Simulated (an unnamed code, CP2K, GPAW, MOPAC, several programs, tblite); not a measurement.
## What each method gives for BeGeP2 (ordering on zincblende)

BeGeP2 as one 4-atom ordering (R3m) on the zincblende lattice, relaxed with r2SCAN in the unnamed code, was computed with several methods. Space group R3m (No. 160), trigonal; a = 3.676 Å, c = 17.946 Å in the conventional setting, 17.50 Å³ an atom. Be has 4 P at 2.17–2.22 Å; Ge has 4 P at 2.26–2.36 Å; P has 3 Be at 2.17 Å and 1 Ge at 2.26 Å; P has 1 Be at 2.22 Å and 3 Ge at 2.36 Å. The structure was generated, not taken from experiment, and needn't be the ground state; spin polarisation is off.

Space group R3m:H (No. 160). a = 3.676 Å, b = 3.676 Å, c = 17.946 Å, α = 90.00°, β = 90.00°, γ = 120.00°

| atom | site | symmetry | x | y | z |
| --- | --- | --- | --- | --- | --- |
| Be | 3a | 3m | 0.6667 | 0.3333 | 0.3260 |
| Ge | 3a | 3m | 0.3333 | 0.6667 | 0.1740 |
| P | 3a | 3m | 0.3333 | 0.6667 | 0.3002 |
| P | 3a | 3m | 0.0000 | 0.0000 | 0.1165 |

Gaps and times are for a single point on this cell; volume and bulk modulus come from each method's own relaxation or energy curve at fixed shape, which is too stiff where a cell has free coordinates or axes. Times are rough, from shared hosts (Arm Neoverse V1), and each method has its own mesh and cell size. A double dagger marks a value from a curve with shape and coordinates held. PM7 (MOPAC): levels, charges or heat of formation failed a check of plausibility, so no values are given. PM6 (MOPAC), PM7 (MOPAC), GFN1-xTB (tblite), GFN2-xTB (tblite) treat a cluster of cells at its zone centre, which samples few k points: where these miss a band edge, the gap comes out too large for that reason alone. Gaps from k meshes are read at a limited set of points (mesh, symmetry points, PBE's band edges), so each method's own least gap may be somewhat smaller. xTB and the PM methods were fitted mostly to molecules, and can miss a solid's gap by electronvolts. Minimal bases can be far off for gaps. GLLB-SC's gap includes the derivative discontinuity. d marks a direct gap, i an indirect one (no mark: not told apart), a dash a value that wasn't computed or didn't pass its checks.

```
                              method              kind  gap (eV)  own volume (Å³/atom)  bulk modulus (GPa)  atoms computed  processor time
light PBE (260 eV and a coarse mesh)  light plane-wave    0.09 i                     –                   –               4           1.9 s
                   GFN1-xTB (tblite)     tight binding      1.54                17.74‡                 99‡             108               –
                                 PBE         semilocal    0.07 i                 17.76                 85‡               4            12 s
              PBE/single zeta (GPAW)       small basis         0                     –                   –               4               –
                      PBE/SZV (CP2K)       small basis    0.83 d                     –                   –               4               –
                   GFN2-xTB (tblite)     tight binding      1.45                18.60‡                 72‡             108               –
                              r2SCAN         semilocal    0.28 i                 17.50                 93‡               4            27 s
                     PBE/DZVP (CP2K)       small basis    0.05 i                18.26‡                 77‡               4               –
                         PM6 (MOPAC)    semi-empirical      4.99                     –                   –             108               –
                         PM7 (MOPAC)    semi-empirical         –                     –                   –             108               –
                      GLLB-SC (GPAW)   model potential      0.47                     –                   –               4               –
```

Against r2SCAN (0.28 eV) and with closed or daggered gaps left aside, the nearest gap at the points sampled is that of light PBE (260 eV and a coarse mesh) (-0.19 eV) and the farthest that of PM6 (MOPAC) (+4.71 eV). r2SCAN is only a yardstick of convenience: semilocal gaps usually lie below measured ones, which GLLB-SC and hybrids aim to mend.

Volumes against r2SCAN's: PBE +1.5 %.

Spin-orbit coupling is left out.
